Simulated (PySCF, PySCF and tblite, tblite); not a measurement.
# C₉H₁₄O: conformers and averaged spectra

Aim: find the conformers of C₉H₁₄O (`CC(C)[C@@H]1CCC=CC1=O`), weigh them, and average their properties.

Computed with tblite 0.8.0 (tight binding) and PySCF 2.14.0 (DFT, with response routines of our own); each step states its level. Atoms count from 0 throughout.

## Step 1: The starting structure

24 atoms, charge 0, multiplicity 1; geometry from: MMFF94s geometry.

Bonds of the start (Å): C0–C1 1.54, C0–H10 1.10, C0–H11 1.10, C0–H12 1.08, C1–C2 1.55, C1–C3 1.55, C1–H13 1.09, C2–H14 1.09, C2–H15 1.10, C2–H16 1.09, C3–C4 1.55, C3–C8 1.53, C3–H17 1.09, C4–C5 1.53, C4–H18 1.09, C4–H19 1.10, C5–C6 1.49, C5–H20 1.10, C5–H21 1.10, C6–C7 1.33, C6–H22 1.08, C7–C8 1.48, C7–H23 1.10, C8–O9 1.22.

## Step 2: GFN2-xTB relaxation, conformer 1

The job: settings as JSON, then the geometry in Å.

```
{"job": {"xc": "GFN2-xTB", "basis": "xTB", "kind": "relax"}, "charge": 0, "multiplicity": 1}
C      2.108000     1.510900     0.325500
C      1.371600     0.511900    -0.584500
C      2.091600    -0.853700    -0.498300
C     -0.139400     0.446600    -0.257700
C     -0.461800    -0.210200     1.112800
C     -1.969400    -0.204900     1.382400
C     -2.757800    -0.702500     0.214200
C     -2.280000    -0.764200    -1.029200
C     -0.920300    -0.270700    -1.356200
O     -0.525400    -0.378700    -2.508300
H      1.615800     2.494600     0.276600
H      2.108600     1.186600     1.373400
H      3.134500     1.639100     0.015700
H      1.490000     0.873100    -1.607000
H      3.109000    -0.754300    -0.863500
H      2.127600    -1.228000     0.536400
H      1.578500    -1.594700    -1.117300
H     -0.522800     1.464500    -0.241000
H     -0.112200    -1.245700     1.126100
H      0.056100     0.315400     1.926900
H     -2.167200    -0.831000     2.261500
H     -2.303000     0.810700     1.637300
H     -3.766900    -1.034700     0.430200
H     -2.876900    -1.160100    -1.862000
```

The run is started by

```sh
> OMP_NUM_THREADS=1 python ens_run.py task.json out
```

One launch serves the whole session.

Output:

```text
step      E/eV     max force
  0    -828.84347    1.074
  1    -828.88168    0.951
  2    -828.89593    0.386
  3    -828.90535    0.290
  4    -828.91610    0.215
  5    -828.91967    0.210
  6    -828.92298    0.116
  7    -828.92484    0.077
  8    -828.92632    0.077
  9    -828.92733    0.087
 10    -828.92854    0.090
 11    -828.92976    0.083
 12    -828.93079    0.065
 13    -828.93145    0.048
 14    -828.93197    0.047
 15    -828.93255    0.068
 16    -828.93319    0.065
 17    -828.93378    0.064
 18    -828.93430    0.050
 19    -828.93480    0.051
 20    -828.93529    0.051
 21    -828.93570    0.051
 22    -828.93605    0.058
 23    -828.93640    0.045
 24    -828.93676    0.047
 25    -828.93705    0.033
 26    -828.93705    0.033
 27    -828.93717    0.025
 28    -828.93733    0.035
 29    -828.93740    0.039
 30    -828.93750    0.034
 31    -828.93766    0.028
 32    -828.93774    0.026
 33    -828.93786    0.022
 34    -828.93794    0.023
 35    -828.93802    0.018
 36    -828.93809    0.019
 37    -828.93818    0.021
 38    -828.93825    0.017
 39    -828.93831    0.017
 40    -828.93838    0.019
 41    -828.93847    0.018
 42    -828.93855    0.019
 43    -828.93861    0.016
 44    -828.93865    0.014
 45    -828.93871    0.016
 46    -828.93876    0.016
 47    -828.93881    0.014
 48    -828.93884    0.012
 49    -828.93887    0.013
 50    -828.93890    0.013
 51    -828.93892    0.012
 52    -828.93895    0.011
 53    -828.93897    0.009
 54    -828.93898    0.008
 55    -828.93900    0.006
 56    -828.93901    0.006
 57    -828.93901    0.006
 58    -828.93902    0.006
 59    -828.93903    0.006
 60    -828.93904    0.007
 61    -828.93904    0.007
 62    -828.93905    0.006
 63    -828.93906    0.006
 64    -828.93906    0.006
 65    -828.93907    0.007
 66    -828.93908    0.007
 67    -828.93908    0.004
 68    -828.93909    0.005
 69    -828.93909    0.005
 70    -828.93909    0.005
 71    -828.93910    0.005
 72    -828.93910    0.005
 73    -828.93911    0.005
 74    -828.93912    0.006
 75    -828.93913    0.007
 76    -828.93914    0.009
 77    -828.93916    0.010
 78    -828.93917    0.012
 79    -828.93919    0.010
 80    -828.93920    0.009
 81    -828.93922    0.008
 82    -828.93923    0.007
 83    -828.93924    0.007
 84    -828.93925    0.007
 85    -828.93927    0.009
 86    -828.93928    0.009
 87    -828.93930    0.008
 88    -828.93931    0.008
 89    -828.93932    0.007
 90    -828.93932    0.005
 91    -828.93933    0.004
 92    -828.93933    0.004
```

Hardware: 1 thread of AMD EPYC 7B13, shared host.

The energy fell by 0.096 eV, and the atoms moved 0.07 Å (root mean square).

## Step 3: GFN2-xTB relaxation, conformer 2

The job: settings as JSON, then the geometry in Å.

```
{"job": {"xc": "GFN2-xTB", "basis": "xTB", "kind": "relax"}, "charge": 0, "multiplicity": 1}
C      2.299500     0.869400    -0.354600
C      1.111500    -0.112200    -0.357900
C      1.685700    -1.542200    -0.230500
C      0.107100     0.222600     0.775700
C     -1.021200    -0.815700     0.978200
C     -1.974100    -0.867900    -0.229300
C     -2.391600     0.505800    -0.670300
C     -1.763100     1.634900    -0.294200
C     -0.539600     1.571800     0.542700
O     -0.073400     2.621300     0.978900
H      2.808100     0.873700     0.608500
H      3.015000     0.604600    -1.127000
H      1.950300     1.893100    -0.555600
H      0.622300    -0.030800    -1.324800
H      2.451500    -1.704800    -0.982900
H      2.113200    -1.711800     0.766300
H      0.900500    -2.286500    -0.400300
H      0.643900     0.274500     1.740000
H     -0.623400    -1.809000     1.187800
H     -1.597300    -0.531800     1.866500
H     -1.503000    -1.378600    -1.066100
H     -2.858400    -1.443300     0.053000
H     -3.261600     0.575500    -1.295600
H     -2.113900     2.607200    -0.601000
```

Output:

```text
step      E/eV     max force
  0    -828.81630    1.580
  1    -828.85831    1.266
  2    -828.87957    0.373
  3    -828.88727    0.358
  4    -828.89846    0.274
  5    -828.90315    0.166
  6    -828.90664    0.137
  7    -828.90936    0.130
  8    -828.91131    0.107
  9    -828.91270    0.091
 10    -828.91408    0.092
 11    -828.91578    0.102
 12    -828.91757    0.113
 13    -828.91893    0.081
 14    -828.91977    0.070
 15    -828.92040    0.066
 16    -828.92103    0.060
 17    -828.92162    0.057
 18    -828.92209    0.038
 19    -828.92209    0.038
 20    -828.92230    0.033
 21    -828.92280    0.072
 22    -828.92294    0.060
 23    -828.92314    0.062
 24    -828.92382    0.050
 25    -828.92404    0.052
 26    -828.92453    0.058
 27    -828.92490    0.043
 28    -828.92523    0.035
 29    -828.92552    0.039
 30    -828.92584    0.048
 31    -828.92620    0.040
 32    -828.92663    0.038
 33    -828.92708    0.044
 34    -828.92751    0.053
 35    -828.92792    0.055
 36    -828.92834    0.044
 37    -828.92875    0.046
 38    -828.92913    0.045
 39    -828.92942    0.048
 40    -828.92964    0.035
 41    -828.92981    0.030
 42    -828.92997    0.024
 43    -828.93012    0.030
 44    -828.93029    0.032
 45    -828.93047    0.038
 46    -828.93066    0.029
 47    -828.93083    0.025
 48    -828.93096    0.021
 49    -828.93105    0.022
 50    -828.93113    0.020
 51    -828.93120    0.018
 52    -828.93127    0.017
 53    -828.93135    0.021
 54    -828.93144    0.021
 55    -828.93153    0.024
 56    -828.93162    0.021
 57    -828.93171    0.020
 58    -828.93178    0.020
 59    -828.93185    0.020
 60    -828.93191    0.019
 61    -828.93195    0.013
 62    -828.93198    0.011
 63    -828.93200    0.011
 64    -828.93203    0.012
 65    -828.93205    0.011
 66    -828.93208    0.013
 67    -828.93211    0.012
 68    -828.93213    0.014
 69    -828.93217    0.010
 70    -828.93220    0.012
 71    -828.93224    0.013
 72    -828.93228    0.015
 73    -828.93232    0.017
 74    -828.93236    0.011
 75    -828.93240    0.011
 76    -828.93243    0.010
 77    -828.93245    0.010
 78    -828.93247    0.009
 79    -828.93248    0.007
 80    -828.93249    0.006
 81    -828.93250    0.005
 82    -828.93250    0.004
```

Hardware: 1 thread of AMD EPYC 7B13, shared host.

The energy fell by 0.116 eV, and the atoms moved 0.11 Å (root mean square).

## Step 4: GFN2-xTB relaxation, conformer 3

The job: settings as JSON, then the geometry in Å.

```
{"job": {"xc": "GFN2-xTB", "basis": "xTB", "kind": "relax"}, "charge": 0, "multiplicity": 1}
C     -1.943000    -1.026900     0.715300
C     -1.474700    -0.173000    -0.475100
C     -2.376400     1.033300    -0.651900
C      0.026600     0.229800    -0.405000
C      0.939500    -1.005100    -0.562600
C      2.410800    -0.605200    -0.613700
C      2.780000     0.324200     0.505000
C      1.890500     1.029500     1.218000
C      0.442600     0.975400     0.873000
O     -0.346900     1.607800     1.584600
H     -3.002400    -1.314300     0.574300
H     -1.377700    -1.951200     0.811700
H     -1.890400    -0.481000     1.674200
H     -1.591100    -0.793000    -1.370500
H     -3.412900     0.720400    -0.868000
H     -2.427900     1.672400     0.246600
H     -2.050600     1.653400    -1.495600
H      0.224400     0.904200    -1.231500
H      0.794600    -1.702900     0.266000
H      0.694300    -1.538800    -1.486100
H      3.026600    -1.503600    -0.542200
H      2.652100    -0.116800    -1.563500
H      3.840400     0.415000     0.770600
H      2.159600     1.666300     2.034100
```

Output:

```text
step      E/eV     max force
  0    -828.76052    1.811
  1    -828.82344    1.898
  2    -828.85451    0.487
  3    -828.86364    0.269
  4    -828.87617    0.335
  5    -828.88193    0.225
  6    -828.88634    0.131
  7    -828.88930    0.136
  8    -828.89181    0.143
  9    -828.89403    0.107
 10    -828.89597    0.100
 11    -828.89777    0.089
 12    -828.89942    0.079
 13    -828.90069    0.065
 14    -828.90154    0.054
 15    -828.90222    0.060
 16    -828.90287    0.068
 17    -828.90349    0.063
 18    -828.90405    0.050
 19    -828.90460    0.043
 20    -828.90517    0.059
 21    -828.90573    0.057
 22    -828.90622    0.054
 23    -828.90666    0.055
 24    -828.90712    0.061
 25    -828.90758    0.059
 26    -828.90796    0.048
 27    -828.90823    0.034
 28    -828.90823    0.034
 29    -828.90836    0.029
 30    -828.90869    0.040
 31    -828.90877    0.042
 32    -828.90899    0.028
 33    -828.90913    0.033
 34    -828.90924    0.028
 35    -828.90935    0.036
 36    -828.90952    0.041
 37    -828.90970    0.027
 38    -828.90982    0.023
 39    -828.90995    0.032
 40    -828.91011    0.046
 41    -828.91030    0.045
 42    -828.91047    0.031
 43    -828.91062    0.026
 44    -828.91077    0.029
 45    -828.91091    0.027
 46    -828.91102    0.023
 47    -828.91109    0.016
 48    -828.91116    0.021
 49    -828.91123    0.027
 50    -828.91130    0.026
 51    -828.91136    0.016
 52    -828.91142    0.018
 53    -828.91150    0.022
 54    -828.91160    0.024
 55    -828.91169    0.019
 56    -828.91175    0.015
 57    -828.91180    0.012
 58    -828.91183    0.015
 59    -828.91185    0.013
 60    -828.91187    0.009
 61    -828.91188    0.011
 62    -828.91190    0.013
 63    -828.91193    0.016
 64    -828.91195    0.012
 65    -828.91196    0.007
 66    -828.91197    0.006
 67    -828.91198    0.007
 68    -828.91199    0.007
 69    -828.91199    0.004
 70    -828.91200    0.004
 71    -828.91200    0.005
 72    -828.91201    0.008
 73    -828.91202    0.007
 74    -828.91202    0.005
 75    -828.91203    0.005
 76    -828.91204    0.006
 77    -828.91204    0.007
 78    -828.91205    0.006
 79    -828.91206    0.006
 80    -828.91206    0.005
 81    -828.91207    0.008
 82    -828.91208    0.008
 83    -828.91208    0.005
 84    -828.91209    0.005
 85    -828.91210    0.004
```

Hardware: 1 thread of AMD EPYC 7B13, shared host.

The energy fell by 0.152 eV, and the atoms moved 0.09 Å (root mean square).

## Step 5: GFN2-xTB relaxation, conformer 4

The job: settings as JSON, then the geometry in Å.

```
{"job": {"xc": "GFN2-xTB", "basis": "xTB", "kind": "relax"}, "charge": 0, "multiplicity": 1}
C      2.216300     0.703900     1.260600
C      1.457900     0.386500    -0.053200
C      2.253600    -0.717700    -0.773200
C     -0.022000     0.018700     0.237600
C     -0.696100    -0.773700    -0.886200
C     -2.151300    -1.128700    -0.567200
C     -2.914100     0.037200    -0.024200
C     -2.335700     1.151200     0.457800
C     -0.857900     1.264800     0.520500
O     -0.393500     2.354000     0.845600
H      1.729000     1.517900     1.814500
H      2.245000    -0.171700     1.920900
H      3.232300     1.018000     1.061800
H      1.494000     1.278800    -0.678000
H      3.297500    -0.431400    -0.873000
H      2.190600    -1.665200    -0.225800
H      1.863100    -0.862100    -1.787600
H     -0.061000    -0.606000     1.158200
H     -0.669500    -0.173200    -1.810100
H     -0.157700    -1.706000    -1.090600
H     -2.639600    -1.486200    -1.470300
H     -2.178000    -1.941100     0.168700
H     -3.993500    -0.032400    -0.016400
H     -2.921200     1.984100     0.817000
```

Output:

```text
step      E/eV     max force
  0    -828.77918    1.493
  1    -828.82143    1.271
  2    -828.84342    0.404
  3    -828.85247    0.352
  4    -828.86310    0.299
  5    -828.86761    0.176
  6    -828.87122    0.123
  7    -828.87390    0.122
  8    -828.87593    0.114
  9    -828.87754    0.091
 10    -828.87890    0.088
 11    -828.88023    0.072
 12    -828.88140    0.064
 13    -828.88221    0.058
 14    -828.88274    0.039
 15    -828.88274    0.039
 16    -828.88297    0.036
 17    -828.88359    0.071
 18    -828.88380    0.050
 19    -828.88423    0.091
 20    -828.88472    0.098
 21    -828.88504    0.058
 22    -828.88536    0.041
 23    -828.88579    0.090
 24    -828.88635    0.106
 25    -828.88688    0.071
 26    -828.88731    0.039
 27    -828.88773    0.068
 28    -828.88828    0.108
 29    -828.88891    0.103
 30    -828.88943    0.052
 31    -828.88975    0.034
 32    -828.88997    0.052
 33    -828.89019    0.054
 34    -828.89041    0.036
 35    -828.89060    0.030
 36    -828.89080    0.052
 37    -828.89102    0.067
 38    -828.89124    0.054
 39    -828.89144    0.027
 40    -828.89162    0.037
 41    -828.89180    0.055
 42    -828.89197    0.053
 43    -828.89213    0.028
 44    -828.89227    0.022
 45    -828.89239    0.031
 46    -828.89248    0.034
 47    -828.89255    0.017
 48    -828.89260    0.016
 49    -828.89265    0.021
 50    -828.89270    0.026
 51    -828.89275    0.018
 52    -828.89280    0.018
 53    -828.89287    0.020
 54    -828.89295    0.037
 55    -828.89305    0.039
 56    -828.89316    0.024
 57    -828.89325    0.019
 58    -828.89333    0.024
 59    -828.89342    0.036
 60    -828.89352    0.033
 61    -828.89361    0.020
 62    -828.89367    0.016
 63    -828.89372    0.020
 64    -828.89378    0.024
 65    -828.89384    0.019
 66    -828.89391    0.020
 67    -828.89396    0.018
 68    -828.89401    0.015
 69    -828.89405    0.013
 70    -828.89409    0.015
 71    -828.89413    0.016
 72    -828.89417    0.015
 73    -828.89421    0.013
 74    -828.89425    0.013
 75    -828.89430    0.016
 76    -828.89435    0.018
 77    -828.89440    0.015
 78    -828.89445    0.015
 79    -828.89450    0.017
 80    -828.89454    0.016
 81    -828.89459    0.014
 82    -828.89462    0.012
 83    -828.89465    0.014
 84    -828.89468    0.021
 85    -828.89471    0.012
 86    -828.89473    0.012
 87    -828.89474    0.010
 88    -828.89476    0.014
 89    -828.89478    0.020
 90    -828.89482    0.020
 91    -828.89485    0.012
 92    -828.89487    0.012
 93    -828.89490    0.021
 94    -828.89494    0.024
 95    -828.89499    0.018
 96    -828.89502    0.010
 97    -828.89504    0.009
 98    -828.89506    0.016
 99    -828.89509    0.015
100    -828.89511    0.010
101    -828.89513    0.010
102    -828.89515    0.016
103    -828.89518    0.018
104    -828.89520    0.012
105    -828.89522    0.011
106    -828.89524    0.015
107    -828.89526    0.026
108    -828.89530    0.030
109    -828.89534    0.022
110    -828.89536    0.009
111    -828.89538    0.008
112    -828.89540    0.013
113    -828.89541    0.011
114    -828.89542    0.006
115    -828.89542    0.005
116    -828.89543    0.007
117    -828.89544    0.007
118    -828.89544    0.005
119    -828.89544    0.004
120    -828.89545    0.004
```

Hardware: 1 thread of AMD EPYC 7B13, shared host.

Relaxing gained 0.116 eV and moved the atoms by 0.13 Å on average (rms).

## Step 6: Shieldings, conformer 1: PBE0/pcSseg-1

The job: settings as JSON, then the geometry in Å.

```
{"job": {"xc": "PBE0", "basis": "pcSseg-1", "kind": "nmr", "pop": true}, "charge": 0, "multiplicity": 1}
C      2.066713     1.542161     0.314641
C      1.367082     0.510373    -0.566517
C      2.074983    -0.839481    -0.476183
C     -0.131901     0.402541    -0.234610
C     -0.450085    -0.289323     1.091229
C     -1.943221    -0.188174     1.386723
C     -2.738812    -0.681691     0.226840
C     -2.246989    -0.741769    -1.009092
C     -0.898504    -0.273736    -1.363483
O     -0.464413    -0.374579    -2.490346
H      1.577716     2.511494     0.243051
H      2.067529     1.231299     1.357218
H      3.100912     1.659027    -0.000322
H      1.426138     0.849277    -1.606667
H      3.093267    -0.747616    -0.846924
H      2.120524    -1.191717     0.551938
H      1.559019    -1.579506    -1.082779
H     -0.536584     1.424496    -0.188832
H     -0.174885    -1.343618     1.028253
H      0.121848     0.167327     1.899933
H     -2.198720    -0.758322     2.282986
H     -2.216313     0.856017     1.580151
H     -3.753899    -0.998040     0.428541
H     -2.833139    -1.126677    -1.831764
```

Output:

```text
coarse grid: 19544 points
cycle   1  E = -425.8206372385  dE =  1.410e+00  |g| = 8.374e-01  |ddm| = 4.399e+00
cycle   2  E = -425.4411818597  dE =  3.795e-01  |g| = 1.613e+00  |ddm| = 2.777e+00
cycle   3  E = -425.9609067312  dE = -5.197e-01  |g| = 2.382e-01  |ddm| = 2.203e+00
cycle   4  E = -425.9738038541  dE = -1.290e-02  |g| = 6.211e-02  |ddm| = 2.755e-01
cycle   5  E = -425.9746549985  dE = -8.511e-04  |g| = 1.549e-02  |ddm| = 7.564e-02
cycle   6  E = -425.9747016982  dE = -4.670e-05  |g| = 6.833e-03  |ddm| = 1.974e-02
cycle   7  E = -425.9747127131  dE = -1.101e-05  |g| = 1.929e-03  |ddm| = 7.786e-03
cycle   8  E = -425.9747134704  dE = -7.572e-07  |g| = 6.710e-04  |ddm| = 2.234e-03
final grid: 187288 points
cycle   9  E = -426.0488235175  dE = -6.516e-05  |g| = 1.334e-02  |ddm| = 5.519e-02
cycle  10  E = -426.0487424754  dE =  8.104e-05  |g| = 2.419e-02  |ddm| = 3.335e-02
cycle  11  E = -426.0488609959  dE = -1.185e-04  |g| = 3.576e-03  |ddm| = 2.392e-02
cycle  12  E = -426.0488636383  dE = -2.642e-06  |g| = 2.870e-04  |ddm| = 3.292e-03
cycle  13  E = -426.0488636552  dE = -1.699e-08  |g| = 1.183e-04  |ddm| = 5.491e-04
cycle  14  E = -426.0488636584  dE = -3.110e-09  |g| = 3.782e-05  |ddm| = 1.652e-04
cycle  15  E = -426.0488636587  dE = -3.228e-10  |g| = 9.127e-06  |ddm| = 4.231e-05
converged SCF energy = -426.0488636587

GIAO shielding tensors (ppm)
atom      isotropic    diamagn.    paramagn.     s11        s22        s33       span
  0 C      164.820     247.210     -82.390    144.198    160.724    189.539     45.341
  1 C      158.952     245.632     -86.681    151.387    160.147    165.321     13.934
  2 C      168.246     248.900     -80.654    157.289    160.427    187.022     29.733
  3 C      130.159     254.175    -124.016    108.203    133.982    148.292     40.089
  4 C      160.863     249.272     -88.409    150.953    159.985    171.651     20.698
  5 C      155.383     249.445     -94.062    143.752    157.299    165.099     21.347
  6 C       28.855     257.687    -228.832    -98.897     27.760    157.701    256.598
  7 C       49.074     254.197    -205.124    -50.869     60.038    138.052    188.922
  8 C      -17.338     248.266    -265.604   -102.681    -54.029    104.695    207.375
  9 O     -317.017     401.657    -718.675   -938.562   -381.842    369.352   1307.914
 10 H       30.864      30.721       0.143     26.455     28.169     37.967     11.513
 11 H       30.801      31.351      -0.550     26.623     30.399     35.382      8.759
 12 H       30.561      29.328       1.233     26.003     28.098     37.581     11.578
 13 H       28.836      33.572      -4.736     24.365     27.337     34.805     10.441
 14 H       30.858      30.070       0.788     26.582     27.900     38.093     11.511
 15 H       31.271      31.884      -0.613     26.941     30.964     35.908      8.967
 16 H       30.750      31.803      -1.052     25.958     29.744     36.550     10.592
 17 H       29.812      35.404      -5.593     25.671     30.753     33.012      7.341
 18 H       30.149      33.396      -3.247     24.639     31.515     34.294      9.655
 19 H       29.890      33.395      -3.505     23.622     31.193     34.856     11.234
 20 H       29.296      29.698      -0.402     24.561     27.396     35.932     11.371
 21 H       29.250      30.530      -1.280     25.443     27.583     34.725      9.281
 22 H       24.426      28.551      -4.125     22.202     23.544     27.534      5.332
 23 H       25.454      29.797      -4.343     23.721     24.600     28.040      4.319
```

Run time: 49 s. Hardware: 1 thread of AMD EPYC 7B13, shared host; peak memory 1.1 GiB.

This run: HOMO -7.05 eV, LUMO -1.43 eV; dipole 3.56 D.

[end of part 1 of 4]
